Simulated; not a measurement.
**Rb: from a guess to a relaxed structure**

Aim: relax a trial structure of Rb and see where it ends.

Computed with an electronic-structure code (DFT PBE, scalar-relativistic, plane waves, PAW, unless a step's input says otherwise).

1 further run of the same task is left out (it didn't finish).

### 1 The starting structure

It takes space group P6/mmm (No. 191, hexagonal). The conventional cell has a = 6.077 Å, b = 6.077 Å, c = 6.172 Å, α = 90.00°, β = 90.00°, γ = 120.00°. Rb (site symmetry -6m2) has 3 Rb at 3.51 Å as nearest neighbours.

As a file:

```
CELL_PARAMETERS angstrom
6.07713 0.00000 0.00000
-3.03856 5.26295 0.00000
0.00000 0.00000 6.17223
ATOMIC_POSITIONS crystal
Rb 0.33333 0.66667 0.50000
Rb 0.66667 0.33333 0.50000
```

A structure generator made this guess: random cell by space group and Wyckoff sites (P6/mmm, No. 191). Its size is a rough estimate.

### 2 A first look at the guess

input.yaml

```yaml
crystal:
  lattice:
    - [6.07712606, 0.0, 0.0]
    - [-3.03856303, 5.26294555, 0.0]
    - [0.0, 0.0, 6.17223266]
  atoms:
    - { symbol: Rb, position: [0.33333333, 0.66666667, 0.5] }
    - { symbol: Rb, position: [0.66666667, 0.33333333, 0.5] }
basis:
  ecutwfc: 420
kpoints:
  mp_grid: { grid: [3, 3, 4] }
hamiltonian:
  xc: pbe
scf:
  occupations: { method: gaussian, width: 0.1 }
  lower_state_search: "off"
output:
  forces: true
  stress: true
  eigenvalues: true
```

On the command line:

```sh
> dft run input.yaml --threads 1 --pin off --max-ram 2560MiB --backend cpu --events-out ev --progress --plain --runs-dir out
```

Standard output, cut to the lines that bear on the results:

```text
Warning: RAYON_NUM_THREADS=1 ignored (pool sized by the plan → 1); use --threads N
[...]
Pseudopotentials: kind: paw
Pseudopotential: Rb, paw, valence charge 9, recommended cutoff 420 eV (normal), Rb.paw
Functional definition: PBE
[...]
Crystal: 2 atoms, lattice volume = 197.410 Å³
Basis set: ecut = 420 eV, 3843 PW (Γ), exchange–correlation on 90×90×90 points (8 copies of the dense FFT grid, shifted against one another)
Bands: 13, of which v1, the nominal top of the filled ones, is band 9 counted from 1 (8 counted from 0)
Symmetry: 24 space group operations
Space group: P6/mmm (ITA 191), of the structure as read, at distance tolerance 5.8e-5 Å
k-points: 9 of 36
[...]
SCF iter   1: F=—  HF=-6533.507066 eV  |F-HF|=—  |Δ(HF+E_count)|=         —  Δρ=2.51e-3  dr2=7.01e-2  ethr=1.77e-3  ⟨swp⟩=8.2  Hψ=789  notcnv=0
[...]
SCF iter   8: F=-6533.498101 eV  HF=-6533.498101 eV  |F-HF|=4.49e-10  |Δ(HF+E_count)|=   7.34e-9  Δρ=9.20e-7  dr2=9.09e-9  ethr=5.56e-10  ⟨swp⟩=4.0  Hψ=386  notcnv=0
[...]
SCF converged after 8 iterations
Free energy (F): -6533.498101 eV
[...]
E sigma→0 (E₀):  -6533.488398 eV
Entropy (-TS):   -0.019406 eV (-9.703 meV/atom)
Fermi energy:    1.856539 eV
[...]
--- Forces (eV/Å), atoms counted from 1 ---
  atom   1  Rb     0.00000000     0.00000000     0.00000000
  atom   2  Rb     0.00000000    -0.00000000    -0.00000000
[...]
--- Stress (GPa, compression-positive) ---
        2.002789      -0.000000       0.000000
        0.000000       2.002789       0.000000
        0.000000       0.000000      -0.573459
  P = ⅓ Tr σ = 1.1440 GPa (11.440 kbar)
--- Band table (eV; the first three rows and the last of 9) ---
  k-point 0: bands = ["-28.0580", "-27.8942", "-12.4701", "-12.4701", "-12.1134", "-11.8914", "-11.7697", "-11.7697", "-0.1718", "2.8353", "3.8955", "3.8955", "4.2617"]
[...]
```

Run time: 1.1 s. Hardware: 1 thread of Intel Xeon 6975P-C (Granite Rapids), shared host; peak memory 0.37 GiB.

Read-out: pressure 1.1 GPa, largest force 0.00 eV/Å, gap on this mesh none (metal). A cheap, loose relaxation comes first.

### 3 A loose first relaxation

Changes to input.yaml since step 2:

```diff
@@ -21 +21,6 @@
   eigenvalues: true
+relax:
+  adjacent_minimum: "off"
+  f_tol: 0.04
+  max_steps: 70
+  cell: { stress_tol: 0.4 }
```

On the command line:

```sh
> dft run input.yaml --threads 1 --pin off --max-ram 2560MiB --backend cpu --events-out ev --progress --plain --runs-dir out
```

Standard output:

```text
Warning: RAYON_NUM_THREADS=1 ignored (pool sized by the plan → 1); use --threads N
Engine: dft, x86_64-unknown-linux-gnu
[... 3 set-up lines as earlier in the session ...]
  parameter kappa = 0.804
  parameter beta = 0.06672455060314922
  exchange = pbe_x(kappa = kappa, mu = beta*pi^2/3)
  correlation = pbe_c(beta = beta)
Crystal: 2 atoms, lattice volume = 197.410 Å³
Basis set: ecut = 420 eV, 3843 PW (Γ), exchange–correlation on 90×90×90 points (8 copies of the dense FFT grid, shifted against one another)
Bands: 13, of which v1, the nominal top of the filled ones, is band 9 counted from 1 (8 counted from 0)
[... 2 set-up lines as earlier in the session ...]
k-points: 9 of 36
Non-local potential: Rb, projectors of the file, l = 0: 3, l = 1: 2, l = 2: 2
PAW form: soft (Blöchl's): semilocal exchange-correlation on the pseudo side does not see the compensation charge
PAW one-centre angular grid: Rb, 110 points (default); XC on 64 Gauss nodes
Initial density: superposition of atomic densities (neutral atoms: chi_scale 0, normalization atom), corrected by the library's trained network
Initial wavefunctions: pseudopotential atomic-orbital guess
Functional: x = pbe(κ = 0.804, μ = 0.2195149727645171), c = pbe(β = 0.06672455060314922)
SCF iter   1: F=—  HF=-6533.507066 eV  |F-HF|=—  |Δ(HF+E_count)|=         —  Δρ=2.51e-3  dr2=7.01e-2  ethr=1.77e-3  ⟨swp⟩=8.2  Hψ=789  notcnv=0
preconditioner: auto → LDOS  [metal: Δε(μ)=0.046 eV  Ē_g=2.075 eV  σ=0.100 eV  W_gap=0.25  n_scr=20 (ndim 8)  ℏωp=3.7 eV  f_vac=0.026  D(μ)=3.17/eV (n_scr^D=20)  β→1.0]
SCF iter   2: F=—  HF=-6533.499276 eV  |F-HF|=—  |Δ(HF+E_count)|=   7.79e-3  Δρ=1.38e-3  dr2=1.74e-2  ethr=3.89e-4  ⟨swp⟩=2.6  Hψ=243  notcnv=0
SCF iter   3: F=—  HF=-6533.498931 eV  |F-HF|=—  |Δ(HF+E_count)|=   3.45e-4  Δρ=1.07e-3  dr2=2.71e-3  ethr=9.67e-5  ⟨swp⟩=2.7  Hψ=204  notcnv=0
SCF iter   4: F=—  HF=-6533.497996 eV  |F-HF|=—  |Δ(HF+E_count)|=   9.35e-4  Δρ=1.44e-4  dr2=7.33e-5  ethr=1.51e-5  ⟨swp⟩=2.0  Hψ=187  notcnv=0
SCF iter   5: F=—  HF=-6533.498096 eV  |F-HF|=—  |Δ(HF+E_count)|=   1.00e-4  Δρ=5.40e-5  dr2=2.11e-5  ethr=4.07e-7  ⟨swp⟩=2.1  Hψ=203  notcnv=0
SCF iter   6: F=—  HF=-6533.498101 eV  |F-HF|=—  |Δ(HF+E_count)|=   4.15e-6  Δρ=1.10e-5  dr2=7.52e-7  ethr=1.17e-7  ⟨swp⟩=1.9  Hψ=128  notcnv=0
SCF iter   7: F=—  HF=-6533.498101 eV  |F-HF|=—  |Δ(HF+E_count)|=   4.96e-7  Δρ=3.92e-6  dr2=1.13e-7  ethr=5.56e-10  ⟨swp⟩=8.1  Hψ=658  notcnv=0
SCF iter   8: F=-6533.498101 eV  HF=-6533.498101 eV  |F-HF|=4.41e-10  |Δ(HF+E_count)|=   7.39e-9  Δρ=9.21e-7  dr2=9.09e-9  ethr=5.56e-10  ⟨swp⟩=4.0  Hψ=386  notcnv=0
SCF 1 converged in 8 iterations: F = -6533.498101 eV  dr2 = 9.09e-9
relax step   1: F+E_penalty+E_count = -6533.49810112 eV  Δ(F+E_penalty+E_count) = +0.000e0 eV  max|allowed force component| = 7.170e-17 eV/Å  Δτ_max = 0.0000 Å  P = +1.144 GPa  Ω = 197.410 Å³  (8 SCF iters, dr2 threshold 1.00e-7 eV, accepted)
Crystal: 2 atoms, lattice volume = 205.624 Å³
Basis set: ecut = 420 eV, 4041 PW (Γ), exchange–correlation on 90×90×90 points (8 copies of the dense FFT grid, shifted against one another)
Initial density: handed on by an earlier stage of this run
Initial wavefunctions: those handed on with the density
iter 1 solved again at ethr=5.62e-5 eV; its pass at ethr=3.10e-3 eV (dr2=1.01e-2 eV) is discarded
SCF iter   1: F=—  HF=-6533.660922 eV  |F-HF|=—  |Δ(HF+E_count)|=         —  Δρ=9.52e-4  dr2=1.05e-2  ethr=5.62e-5  ⟨swp⟩=2.0  Hψ=1030  notcnv=0
preconditioner: auto → Resta (q_TF=auto, 1.818 Å⁻¹)  ε∞=4.2  [insulator: Δε(μ)=0.141 eV  Ē_g=2.056 eV  σ=0.100 eV  W_gap=0.68  n_scr=20 (ndim 8)  ℏωp=3.7 eV  f_vac=0.000  D(μ)=2.58/eV (n_scr^D=8)  ε∞_Penn≈4.2]
SCF iter   2: F=—  HF=-6533.659832 eV  |F-HF|=—  |Δ(HF+E_count)|=   1.09e-3  Δρ=6.40e-4  dr2=5.02e-3  ethr=5.62e-5  ⟨swp⟩=1.0  Hψ=117  notcnv=0
SCF iter   3: F=—  HF=-6533.658988 eV  |F-HF|=—  |Δ(HF+E_count)|=   8.43e-4  Δρ=1.09e-4  dr2=1.21e-4  ethr=2.79e-5  ⟨swp⟩=1.2  Hψ=121  notcnv=0
SCF iter   4: F=—  HF=-6533.659004 eV  |F-HF|=—  |Δ(HF+E_count)|=   1.56e-5  Δρ=2.54e-5  dr2=4.65e-6  ethr=6.73e-7  ⟨swp⟩=1.6  Hψ=125  notcnv=0
SCF iter   5: F=—  HF=-6533.659008 eV  |F-HF|=—  |Δ(HF+E_count)|=   3.80e-6  Δρ=7.17e-6  dr2=3.60e-7  ethr=2.58e-8  ⟨swp⟩=1.9  Hψ=129  notcnv=0
SCF iter   6: F=-6533.659008 eV  HF=-6533.659008 eV  |F-HF|=2.58e-8  |Δ(HF+E_count)|=   3.79e-7  Δρ=2.05e-6  dr2=2.36e-8  ethr=1.11e-9  ⟨swp⟩=7.2  Hψ=614  notcnv=0
SCF 2 converged in 6 iterations: F = -6533.659008 eV  dr2 = 2.36e-8
relax step   2: F+E_penalty+E_count = -6533.65900824 eV  Δ(F+E_penalty+E_count) = -1.609e-1 eV  max|allowed force component| = 8.327e-17 eV/Å  Δτ_max = 0.0000 Å  P = +0.950 GPa  Ω = 205.624 Å³  energy of the carried Pulay correction = -1.451e-5 eV  (6 SCF iters, dr2 threshold 2.00e-7 eV, accepted)
Crystal: 2 atoms, lattice volume = 219.117 Å³
Basis set: ecut = 420 eV, 4243 PW (Γ), exchange–correlation on 90×90×90 points (8 copies of the dense FFT grid, shifted against one another)
iter 1 solved again at ethr=7.01e-5 eV; its pass at ethr=3.10e-3 eV (dr2=1.26e-2 eV) is discarded
SCF iter   1: F=—  HF=-6533.864626 eV  |F-HF|=—  |Δ(HF+E_count)|=         —  Δρ=9.85e-4  dr2=1.29e-2  ethr=7.01e-5  ⟨swp⟩=1.9  Hψ=970  notcnv=0
preconditioner: auto → LDOS  [insulator: Δε(μ)=0.229 eV  Ē_g=2.067 eV  σ=0.100 eV  W_gap=0.67  n_scr=20 (ndim 8)  ℏωp=3.5 eV  f_vac=0.011  D(μ)=2.90/eV (n_scr^D=20)  ε∞_Penn≈3.9  β→1.0]
SCF iter   2: F=—  HF=-6533.862465 eV  |F-HF|=—  |Δ(HF+E_count)|=   2.16e-3  Δρ=5.45e-4  dr2=2.55e-3  ethr=7.01e-5  ⟨swp⟩=2.7  Hψ=187  notcnv=0
SCF iter   3: F=—  HF=-6533.862477 eV  |F-HF|=—  |Δ(HF+E_count)|=   1.25e-5  Δρ=4.17e-4  dr2=6.19e-4  ethr=1.42e-5  ⟨swp⟩=2.0  Hψ=196  notcnv=0
SCF iter   4: F=—  HF=-6533.862315 eV  |F-HF|=—  |Δ(HF+E_count)|=   1.62e-4  Δρ=3.91e-5  dr2=1.33e-5  ethr=3.44e-6  ⟨swp⟩=2.0  Hψ=177  notcnv=0
SCF iter   5: F=—  HF=-6533.862350 eV  |F-HF|=—  |Δ(HF+E_count)|=   3.44e-5  Δρ=1.01e-5  dr2=5.91e-7  ethr=7.37e-8  ⟨swp⟩=1.9  Hψ=131  notcnv=0
SCF iter   6: F=-6533.862350 eV  HF=-6533.862350 eV  |F-HF|=1.51e-8  |Δ(HF+E_count)|=   9.16e-7  Δρ=4.01e-6  dr2=3.48e-8  ethr=1.11e-9  ⟨swp⟩=8.0  Hψ=684  notcnv=0
SCF 3 converged in 6 iterations: F = -6533.862350 eV  dr2 = 3.48e-8
relax step   3: F+E_penalty+E_count = -6533.86235045 eV  Δ(F+E_penalty+E_count) = -2.033e-1 eV  max|allowed force component| = 7.401e-17 eV/Å  Δτ_max = 0.0000 Å  P = +0.682 GPa  Ω = 219.117 Å³  energy of the carried Pulay correction = -3.700e-5 eV  (6 SCF iters, dr2 threshold 2.00e-7 eV, accepted)
[... 11 lines left out ...]
relax step   4: F+E_penalty+E_count = -6534.00711125 eV  Δ(F+E_penalty+E_count) = -1.448e-1 eV  max|allowed force component| = 1.295e-16 eV/Å  Δτ_max = 0.0000 Å  P = +0.453 GPa  Ω = 232.374 Å³  energy of the carried Pulay correction = -5.817e-5 eV  (6 SCF iters, dr2 threshold 2.00e-7 eV, accepted)
[... 10 lines left out ...]
relax step   5: F+E_penalty+E_count = -6534.10818348 eV  Δ(F+E_penalty+E_count) = -1.011e-1 eV  max|allowed force component| = 1.133e-16 eV/Å  Δτ_max = 0.0000 Å  P = +0.254 GPa  Ω = 245.633 Å³  energy of the carried Pulay correction = -7.877e-5 eV  (5 SCF iters, dr2 threshold 2.00e-7 eV, accepted)
[... 11 lines left out ...]
relax step   6: F+E_penalty+E_count = -6534.20290185 eV  Δ(F+E_penalty+E_count) = -9.472e-2 eV  max|allowed force component| = 5.551e-17 eV/Å  Δτ_max = 0.0000 Å  P = +0.090 GPa  Ω = 252.487 Å³  energy of the carried Pulay correction = -9.387e-5 eV  (6 SCF iters, dr2 threshold 2.00e-7 eV, accepted)
[... 10 lines left out ...]
relax step   7: F+E_penalty+E_count = -6534.27419265 eV  Δ(F+E_penalty+E_count) = -7.129e-2 eV  max|allowed force component| = 4.279e-17 eV/Å  Δτ_max = 0.0000 Å  P = +0.041 GPa  Ω = 251.430 Å³  energy of the carried Pulay correction = -9.949e-5 eV  (5 SCF iters, dr2 threshold 2.00e-7 eV, accepted)
[... 12 lines left out ...]
relax step   8: F+E_penalty+E_count = -6534.31177607 eV  Δ(F+E_penalty+E_count) = -3.758e-2 eV  max|allowed force component| = 4.973e-17 eV/Å  Δτ_max = 0.0000 Å  P = +0.067 GPa  Ω = 247.206 Å³  energy of the carried Pulay correction = -1.012e-4 eV  (7 SCF iters, accepted)
[... 11 lines left out ...]
relax step   9: F+E_penalty+E_count = -6534.31390166 eV  Δ(F+E_penalty+E_count) = -2.126e-3 eV  max|allowed force component| = 5.782e-19 eV/Å  Δτ_max = 0.0000 Å  P = +0.100 GPa  Ω = 245.427 Å³  energy of the carried Pulay correction = -1.042e-4 eV  (6 SCF iters, accepted)
Basis set: ecut = 420 eV, 4833 PW (Γ), exchange–correlation on 108×108×60 points (8 copies of the dense FFT grid, shifted against one another)
Initial wavefunctions: pseudopotential atomic-orbital guess (no wavefunctions were taken with the density)
iter 1 solved again at ethr=3.94e-7 eV; its pass at ethr=3.10e-3 eV (dr2=7.09e-5 eV) is discarded
SCF iter   1: F=—  HF=-6534.320390 eV  |F-HF|=—  |Δ(HF+E_count)|=         —  Δρ=2.76e-4  dr2=2.62e-5  ethr=3.94e-7  ⟨swp⟩=3.3  Hψ=1145  notcnv=0
preconditioner: auto → LDOS  [insulator: Δε(μ)=0.331 eV  Ē_g=2.014 eV  σ=0.100 eV  W_gap=0.70  n_scr=26 (ndim 8)  ℏωp=3.4 eV  f_vac=0.151  D(μ)=3.10/eV (n_scr^D=8)  ε∞_Penn≈3.8  β→1.0]
SCF iter   2: F=—  HF=-6534.320436 eV  |F-HF|=—  |Δ(HF+E_count)|=   4.61e-5  Δρ=1.69e-5  dr2=6.29e-7  ethr=1.46e-7  ⟨swp⟩=2.3  Hψ=187  notcnv=0
SCF iter   3: F=—  HF=-6534.320489 eV  |F-HF|=—  |Δ(HF+E_count)|=   5.29e-5  Δρ=7.27e-6  dr2=1.26e-7  ethr=3.50e-9  ⟨swp⟩=2.0  Hψ=198  notcnv=0
SCF iter   4: F=—  HF=-6534.320489 eV  |F-HF|=—  |Δ(HF+E_count)|=   3.93e-8  Δρ=2.49e-6  dr2=1.64e-8  ethr=7.02e-10  ⟨swp⟩=2.0  Hψ=198  notcnv=0
SCF iter   5: F=-6534.320489 eV  HF=-6534.320489 eV  |F-HF|=3.79e-10  |Δ(HF+E_count)|=   4.14e-9  Δρ=5.26e-7  dr2=1.22e-9  ethr=7.11e-12  ⟨swp⟩=3.2  Hψ=543  notcnv=0
SCF 10 converged in 5 iterations: F = -6534.320489 eV  dr2 = 1.22e-9
relax step  10: F+E_penalty+E_count = -6534.32048915 eV  Δ(F+E_penalty+E_count) = -6.587e-3 eV  max|allowed force component| = 5.782e-19 eV/Å  Δτ_max = 0.0000 Å  P = +0.143 GPa  Ω = 245.427 Å³  stress off target by 2.28e-1 GPa  SCF on the basis re-selected at this cell (its energy is not comparable with the rows above)  (5 SCF iters)
basis re-selected at this cell: Δ(F+E_penalty+E_count) = -6.587e-3 eV, ΔP = +0.043 GPa vs the last step (what re-selecting the basis moved, of the pressure what is left beyond the Pulay correction that the steps carried, after the strain that the cell walked since its last selection, with what the two solves' SCF thresholds leave and, on support functions, any second-order correction that the steps lacked; it is no measure of the basis error at this ecutwfc). The dense FFT grid was sized anew with the basis: this SCF ran on 54×54×30 points, the steps before it on 45×45×45, so part of this shift can come from that change (see relax.cell in the input reference). This SCF's stress stands 2.28e-1 GPa from its target on what of the cell is left free (relax.cell.stress_tol is 4.00e-1 GPa) and its largest allowed force component is 5.78e-19 eV/Å (relax.f_tol is 4.00e-2 eV/Å): within both
SCF converged after 5 iterations
Free energy (F): -6534.320489 eV
Harris-Foulkes:  -6534.320489 eV  (|F-HF|=3.79e-10)
Internal energy: -6534.305007 eV  (E = F + TS)
E sigma→0 (E₀):  -6534.312748 eV
Entropy (-TS):   -0.015482 eV (-7.741 meV/atom)
Fermi energy:    0.838821 eV
--- Per-component energies (eV) ---
  E_band       = -260.548566
  E_kinetic    = 381.027099
  E_local      = -1641.349605  (includes V_loc(G=0)·N_el)
  E_nonlocal   = 347.518829
  E_hartree    = 498.014427
  E_xc         = -258.105918
  E_vxc        = -269.788571  (∫ρ·V_xc dr)
  E_paw        = -5236.089379  (= ΣΔE_a)
  E_vpaw       = -73.983945  (= ΣTr[D̂ρ^β])
  E_aug_tail   = -0.000002  (compensation charges beyond the density's cutoff)
  E_ewald      = -625.320459
  E_smearing   = -0.015482  (= −TS)
  E_closure    = -0.000000  (closes the sum)
  Σ components = -6534.320489   (vs F -6534.320489, Δ=0.00e0)
--- Forces (eV/Å), atoms counted from 1 ---
  atom   1  Rb    -0.00000000     0.00000000     0.00000000
  atom   2  Rb    -0.00000000     0.00000000    -0.00000000
  max |Σ_I F_I| component: 4.63e-18 eV/Å
--- Stress (GPa, compression-positive) ---
        0.099877       0.000000       0.000000
        0.000000       0.099877      -0.000000
        0.000000      -0.000000       0.227872
  P = ⅓ Tr σ = 0.1425 GPa (1.425 kbar)
--- Band table (eV; the first three rows and the last of 9) ---
  k-point 0: bands = ["-28.2547", "-28.2483", "-12.3860", "-12.3860", "-12.3081", "-12.3081", "-12.2512", "-12.2371", "-0.7428", "2.0924", "2.2576", "2.2576", "2.4182"]
  k-point 1: bands = ["-28.2507", "-28.2444", "-12.3752", "-12.3752", "-12.3423", "-12.3238", "-12.2993", "-12.2993", "-0.1467", "2.3681", "2.3681", "2.7718", "2.7718"]
  k-point 2: bands = ["-28.2468", "-28.2405", "-12.4306", "-12.4080", "-12.3643", "-12.3643", "-12.2905", "-12.2905", "1.2464", "1.5506", "2.4922", "2.4922", "3.6260"]
  k-point 8: bands = ["-28.2436", "-28.2436", "-12.4193", "-12.4193", "-12.3727", "-12.3277", "-12.3277", "-12.2821", "1.9193", "2.0000", "2.0000", "2.3074", "2.3074"]
--- Relaxed structure (9 steps of the walk, 9 accepted, 1 SCFs on fresh bases) ---
  F+E_penalty+E_count = -6534.32048915 eV   max|allowed force component| = 5.782e-19 eV/Å   (the final SCF, on the basis selected at the relaxed cell)
  cell:  # Å, volume = 245.4266 Å³
    - [8.014402670307172, 3.216144674110079e-33, 7.370331544835598e-34]
    - [-4.007201335153586, 6.940676308643851, 3.27383505262309e-18]
    - [7.4856767206654805e-34, 3.839460515666744e-18, 4.412134520937382]
  atoms:
    - { symbol: Rb, position: [0.3333333333333333, 0.6666666666666666, 0.5] }
    - { symbol: Rb, position: [0.6666666666666665, 0.3333333333333333, 0.5] }
```

It took 9.5 s on 1 thread of Intel Xeon 6975P-C (Granite Rapids), shared host; peak memory 0.39 GiB.

The steps of the relaxation:

```csv
step,E - E(step 1) (eV/cell),largest force component (eV/Å),pressure (GPa),volume (Å³)
1,0.0000,0.0000,1.14,197.41
2,-0.1609,0.0000,0.95,205.62
3,-0.3642,0.0000,0.68,219.12
4,-0.5090,0.0000,0.45,232.37
5,-0.6101,0.0000,0.25,245.63
6,-0.7048,0.0000,0.09,252.49
7,-0.7761,0.0000,0.04,251.43
8,-0.8137,0.0000,0.07,247.21
9,-0.8158,0.0000,0.10,245.43
10,-0.8224,0.0000,0.14,245.43
```

Step 1 is the start. Step 10 repeats the geometry before it on a plane-wave basis chosen anew for that cell, so its energy need not be comparable with the rows above.

|  | before | after | change |
| --- | --- | --- | --- |
| a (Å) | 6.077 | 8.014 | +31.9 % |
| b (Å) | 6.077 | 8.014 | +31.9 % |
| c (Å) | 6.172 | 4.412 | -28.5 % |
| volume (Å³/atom) | 98.71 | 122.71 | +24.3 % |
| shortest distance (Å) | 3.509 | 4.412 | +25.8 % |
| space group (0.01 Å) | P6/mmm | P6/mmm | same |

Forces and stress were held to the start's 24 operations: a distortion of lower symmetry was not tested.

(Continued in part 2 of 2.)
